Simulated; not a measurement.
**AlBrF₂ with the probe K+: a probe moved round a molecule**

A grid of calculations on AlBrF₂ (SMILES [F][Al]([F])[Br]) with the probe K+, to see where the energy is lowest and how it rises around there.

Method: RKS B3LYP-D4/def2-SVP; program: unnamed code.

**1. The starting structure**

SMILES `[F][Al]([F])[Br]`, 4 atoms, charge 0, spin multiplicity 1.

Atoms are counted from 1 here; the program's logs count them from 0.

Bond lengths: F1–Al2 1.663 Å, Al2–F3 1.663 Å, Al2–Br4 2.232 Å. Angles: F1–Al2–F3 119.0°, F1–Al2–Br4 120.5°, F3–Al2–Br4 120.5°.

As a file:

```csv
atom,x (Å),y (Å),z (Å)
F1,1.1223,0.6223,1.1698
Al2,0.1058,-0.0892,0.0623
F3,0.2266,-1.7257,-0.2085
Br4,-1.3991,1.1322,-1.0438
```

**2. The minimum at this level**

Input file input.yaml:

```yaml
crystal:
  periodic: [false, false, false]
  atoms:
    - { symbol: F, position_ang: [1.122294, 0.622336, 1.169799] }
    - { symbol: Al, position_ang: [0.105762, -0.089157, 0.062323] }
    - { symbol: F, position_ang: [0.226627, -1.725707, -0.208538] }
    - { symbol: Br, position_ang: [-1.399082, 1.132228, -1.043785] }
basis:
  gaussian: { orbitals: def2-SVP }
hamiltonian:
  xc: { name: B3LYP }
  dispersion: d4
output:
  forces: true
relax:
  f_tol: 0.003
  max_steps: 120
```

Command:

```console
dft run input.yaml --threads 1 --pin off --max-ram 2560MiB --backend cpu --events-out ev --progress --plain --runs-dir out
```

Log (excerpt; [...] marks lines left out):

```text
Warning: RAYON_NUM_THREADS=1 ignored (pool sized by the plan → 1); use --threads N
[...]
Functional definition: B3LYP
[...]
763 factors; integrals over basis functions are off by at most 3.4e-4 eV
[...]
mean field -82069.05850028 eV, -3015.9822714794 hartree, gradient 1.6e-5 eV, S^2 0.000000; 0 other end points of the search recorded, 0 dependent functions left out
[...]
reference -82069.05872193 eV, -3015.9822796251 hartree; 33, 33 occupied and 45, 45 virtual orbitals, 763 factors
relax step   1: F+E_penalty+E_count = -82069.19662639 eV  Δ(F+E_penalty+E_count) = +0.000e0 eV  max|allowed force component| = 4.166e-1 eV/Å  Δτ_max = 0.0000 Å  (25 SCF iters, accepted)
[...]
relax step   3: F+E_penalty+E_count = -82069.20290658 eV  Δ(F+E_penalty+E_count) = -1.697e-3 eV  max|allowed force component| = 1.605e-2 eV/Å  Δτ_max = 0.0085 Å  (27 SCF iters, accepted)
[...]
relax step   4: F+E_penalty+E_count = -82069.20294398 eV  Δ(F+E_penalty+E_count) = -3.740e-5 eV  max|allowed force component| = 2.823e-3 eV/Å  Δτ_max = 0.0029 Å  (21 SCF iters, accepted)
763 factors; integrals over basis functions are off by at most 3.3e-4 eV
mean field -82069.06431257 eV, -3015.9824850773 hartree, gradient 1.0e-5 eV, S^2 0.000000; 1 other end points of the search recorded, 0 dependent functions left out
[...]
reference -82069.06453414 eV, -3015.9824932196 hartree; 33, 33 occupied and 45, 45 virtual orbitals, 763 factors
Total energy: -82069.20316555 eV, -3015.9875878299 hartree
Atom 0 at     1.116277     0.609984     1.161187 Å, force    -0.001289     0.001202    -0.001100 eV/Å
Atom 1 at     0.103731    -0.088005     0.060898 Å, force     0.002823    -0.002570     0.002530 eV/Å
Atom 2 at     0.231261    -1.712224    -0.201248 Å, force    -0.001333     0.001140    -0.001155 eV/Å
Atom 3 at    -1.395668     1.129945    -1.041038 Å, force    -0.000200     0.000228    -0.000275 eV/Å
Dipole moment:    -0.097580     0.079339    -0.071847 e Å
```

Run time: 11 s. Hardware: 1 thread of Arm Neoverse V2, shared host; peak memory 0.16 GiB.

The steps of the relaxation:

```csv
step,energy from step 1 (eV),largest force component (eV/Å)
1,0.0000,0.4166
2,-0.0046,0.2264
3,-0.0063,0.0160
4,-0.0063,0.0028
```

Bond lengths before and after, largest changes first:

```csv
bond,before (Å),after (Å),change (Å)
Al2–F3,1.663,1.650,-0.013
F1–Al2,1.663,1.650,-0.013
Al2–Br4,2.232,2.224,-0.008
```

**3. The part K+ alone**

Input file input.yaml:

```yaml
crystal:
  periodic: [false, false, false]
  atoms:
    - { symbol: K, position_ang: [0.0, 0.0, 0.0] }
total_charge: 1
basis:
  gaussian: { orbitals: def2-SVP }
hamiltonian:
  xc: { name: B3LYP }
```

Command:

```console
dft run input.yaml --threads 1 --pin off --max-ram 2560MiB --backend cpu --events-out ev --progress --plain --runs-dir out
```

Log:

```text
Warning: RAYON_NUM_THREADS=1 ignored (pool sized by the plan → 1); use --threads N
Engine: dft, aarch64-unknown-linux-gnu
[... 1 set-up line as earlier in the session ...]
  parameter a0 = 0.2
  parameter ax = 0.72
  parameter ac = 0.81
  exchange = (1 - a0 - ax)*slater_x + ax*b88_x + a0*exact_x
  correlation = (1 - ac)*vwn_rpa_c + ac*lyp_c
145 factors; integrals over basis functions are off by at most 2.5e-4 eV
mean field evaluation 1: about -16318.1994 eV, gradient 2.9e-2 eV
mean field evaluation 2: about -16318.1995 eV, gradient 2.2e-2 eV
mean field evaluation 4: about -16318.1995 eV, gradient 2.7e-5 eV
mean field -16318.19945613 eV, -599.6827691401 hartree, gradient 6.1e-5 eV, S^2 0.000000; 0 other end points of the search recorded, 0 dependent functions left out
reference -16318.19955713 eV, -599.6827728518 hartree; 9, 9 occupied and 15, 15 virtual orbitals, 145 factors
Total energy: -16318.19955713 eV, -599.6827728518 hartree
```

Run time: 0.31 s. Hardware: 1 thread of Arm Neoverse V2, shared host; peak memory 0.08 GiB.

**4. The grid**

The probe is moved over the molecule's main plane (x and y are the axes of that plane, centred on the molecule).

- x of the probe's K atom: 11 values from −5.15 to 5.15 Å
- y of the probe's K atom: 11 values from −5.15 to 5.15 Å

Nothing else is relaxed (molecule and probe rigid). Energies count from molecule and probe far apart, each relaxed in its own basis (no counterpoise correction). Points are written as (first, second).

The probe K+ moves over a plane: the molecule's main plane. The molecule is turned into the frame of its main axes, as the inputs below show.

Of the runs on the grid, 1 are shown in the steps below; the others differ only in the two coordinates.

**5. Point (3.09 Å, 3.09 Å)**

Input file input.yaml:

```yaml
crystal:
  periodic: [false, false, false]
  atoms:
    - { symbol: F, position_ang: [0.978771, 1.417057, 2.3e-05] }
    - { symbol: Al, position_ang: [0.133182, -1.0e-06, -6.2e-05] }
    - { symbol: F, position_ang: [0.978794, -1.417045, 2.3e-05] }
    - { symbol: Br, position_ang: [-2.090747, -1.0e-05, 1.7e-05] }
    - { symbol: K, position_ang: [3.09, 3.09, 0.0] }
total_charge: 1
basis:
  gaussian: { orbitals: def2-SVP }
hamiltonian:
  xc: { name: B3LYP }
  dispersion: d4
output:
  forces: true
```

Command:

```console
dft run input.yaml --threads 1 --pin off --max-ram 2560MiB --backend cpu --events-out ev --progress --plain --runs-dir out
```

Log (excerpt; [...] marks lines left out):

```text
Warning: RAYON_NUM_THREADS=1 ignored (pool sized by the plan → 1); use --threads N
[...]
[... 1 set-up line as earlier in the session ...]
[...]
942 factors; integrals over basis functions are off by at most 1.0e-3 eV
[...]
mean field -98387.88724039 eV, -3615.6881663793 hartree, gradient 8.1e-5 eV, S^2 0.000000; 0 other end points of the search recorded, 0 dependent functions left out
[...]
reference -98387.88759947 eV, -3615.6881795752 hartree; 42, 42 occupied and 60, 60 virtual orbitals, 942 factors
Total energy: -98388.06717216 eV, -3615.6947787498 hartree
Atom 0 at     0.978771     1.417057     0.000023 Å, force     0.963047     0.973074    -0.000100 eV/Å
Atom 1 at     0.133182    -0.000001    -0.000062 Å, force    -1.349369    -1.393627     0.000323 eV/Å
Atom 2 at     0.978794    -1.417045     0.000023 Å, force     0.196113     0.344360    -0.000134 eV/Å
Atom 3 at    -2.090747    -0.000010     0.000017 Å, force     0.335076     0.135146    -0.000111 eV/Å
Atom 4 at     3.090000     3.090000     0.000000 Å, force    -0.144867    -0.058953     0.000023 eV/Å
Dipole moment:     2.599510     2.183859    -0.000105 e Å
```

It took 4.8 s on 1 thread of Arm Neoverse V2, shared host; peak memory 0.23 GiB.

That is −15.3 kcal/mol from the zero.

**6. Energy over the grid**

43 points were computed, 39 more follow by symmetry, and 39 have no value (skipped by design, atoms too close, or no result). Energies in kcal/mol, from molecule and probe far apart, each relaxed in its own basis (no counterpoise correction):

| y of the probe's K atom (Å) ↓, x of the probe's K atom (Å) → | −5.15 | −4.12 | −3.09 | −2.06 | −1.03 | 0.00 | 1.03 | 2.06 | 3.09 | 4.12 | 5.15 |
| --- | --- | --- | --- | --- | --- | --- | --- | --- | --- | --- | --- |
| 5.15 | −1.2 | −2.1 | −3.3 | −4.6 | −6.3 | −8.1 | −9.0 | −8.2 | −6.0 | −3.9 | −2.5 |
| 4.12 | −2.7 | −4.8 | −7.2 | −9.6 | −11.3 | −12.3 | −14.5 | −14.5 | −11.7 | −6.8 | −3.6 |
| 3.09 | −5.0 | −6.6 | −6.7 | −6.2 | −8.0 | – | – | – | −15.3 | −10.5 | −5.0 |
| 2.06 | −5.5 | −2.2 | – | – | – | – | – | – | −8.3 | −12.3 | −6.1 |
| 1.03 | −4.5 | – | – | – | – | – | – | – | 0.3 | −10.4 | −6.4 |
| 0.00 | −3.3 | – | – | – | – | – | – | – | −5.2 | −9.6 | −6.3 |
| −1.03 | −4.5 | – | – | – | – | – | – | – | 0.3 | −10.4 | −6.4 |
| −2.06 | −5.5 | −2.2 | – | – | – | – | – | – | −8.3 | −12.3 | −6.1 |
| −3.09 | −5.0 | −6.6 | −6.7 | −6.2 | −8.0 | – | – | – | −15.3 | −10.5 | −5.0 |
| −4.12 | −2.7 | −4.8 | −7.2 | −9.6 | −11.3 | −12.3 | −14.5 | −14.5 | −11.7 | −6.8 | −3.6 |
| −5.15 | −1.2 | −2.1 | −3.3 | −4.6 | −6.3 | −8.1 | −9.0 | −8.2 | −6.0 | −3.9 | −2.5 |

Geometry at the lowest point:

```xyz
5

F     0.979    1.417    0.000
Al    0.133    0.000    0.000
F     0.979   -1.417    0.000
Br   -2.091    0.000    0.000
K     3.090   -3.090    0.000
```

The largest force on an atom (eV/Å) at each point:

| y of the probe's K atom (Å) ↓, x of the probe's K atom (Å) → | −5.15 | −4.12 | −3.09 | −2.06 | −1.03 | 0.00 | 1.03 | 2.06 | 3.09 | 4.12 | 5.15 |
| --- | --- | --- | --- | --- | --- | --- | --- | --- | --- | --- | --- |
| 5.15 | 0.49 | 0.55 | 0.61 | 0.67 | 0.78 | 0.93 | 1.01 | 0.96 | 0.82 | 0.66 | 0.54 |
| 4.12 | 0.66 | 0.78 | 0.88 | 1.01 | 1.51 | 1.67 | 1.82 | 1.64 | 1.24 | 0.91 | 0.68 |
| 3.09 | 0.89 | 1.14 | 1.41 | 1.62 | 2.18 | – | – | – | 1.94 | 1.23 | 0.84 |
| 2.06 | 1.17 | 1.59 | – | – | – | – | – | – | 2.60 | 1.63 | 0.98 |
| 1.03 | 1.41 | – | – | – | – | – | – | – | 3.22 | 2.01 | 1.07 |
| 0.00 | 1.51 | – | – | – | – | – | – | – | 3.49 | 2.07 | 1.10 |
| −1.03 | 1.41 | – | – | – | – | – | – | – | 3.22 | 2.01 | 1.07 |
| −2.06 | 1.17 | 1.59 | – | – | – | – | – | – | 2.60 | 1.63 | 0.98 |
| −3.09 | 0.89 | 1.14 | 1.41 | 1.62 | 2.18 | – | – | – | 1.94 | 1.23 | 0.84 |
| −4.12 | 0.66 | 0.78 | 0.88 | 1.01 | 1.51 | 1.67 | 1.82 | 1.64 | 1.24 | 0.91 | 0.68 |
| −5.15 | 0.49 | 0.55 | 0.61 | 0.67 | 0.78 | 0.93 | 1.01 | 0.96 | 0.82 | 0.66 | 0.54 |

**7. Outcome**

```
                                            quantity                                                                             value
                                        lowest point                         (3.09 Å, −3.09 Å) [nearest 1 F at 2.69 Å], −15.3 kcal/mol
highest computed point (blank points may lie higher)                                 (3.09 Å, −1.03 Å), 15.6 kcal/mol above the lowest
                     largest force on an atom (eV/Å)  0.49 at (−5.15 Å, −5.15 Å) to 3.49 at (3.09 Å, 0.00 Å); 1.94 at the lowest point
                             time for the whole task                                                  3.9 min on 1 thread, shared host
```

The lowest computed point is at (3.09 Å, −3.09 Å) [nearest 1 F at 2.69 Å], −15.3 kcal/mol from molecule and probe far apart, each relaxed in its own basis (no counterpoise correction). The grid is coarse, so the true minimum lies between grid points and may sit elsewhere than the lowest one. The highest computed point, (3.09 Å, −1.03 Å) [nearest 1 F at 2.15 Å], lies 15.6 kcal/mol above the lowest. Between some neighbouring points the energy changes steeply; a change of electronic state there was not ruled out. Without a counterpoise correction the wells come out somewhat too deep.
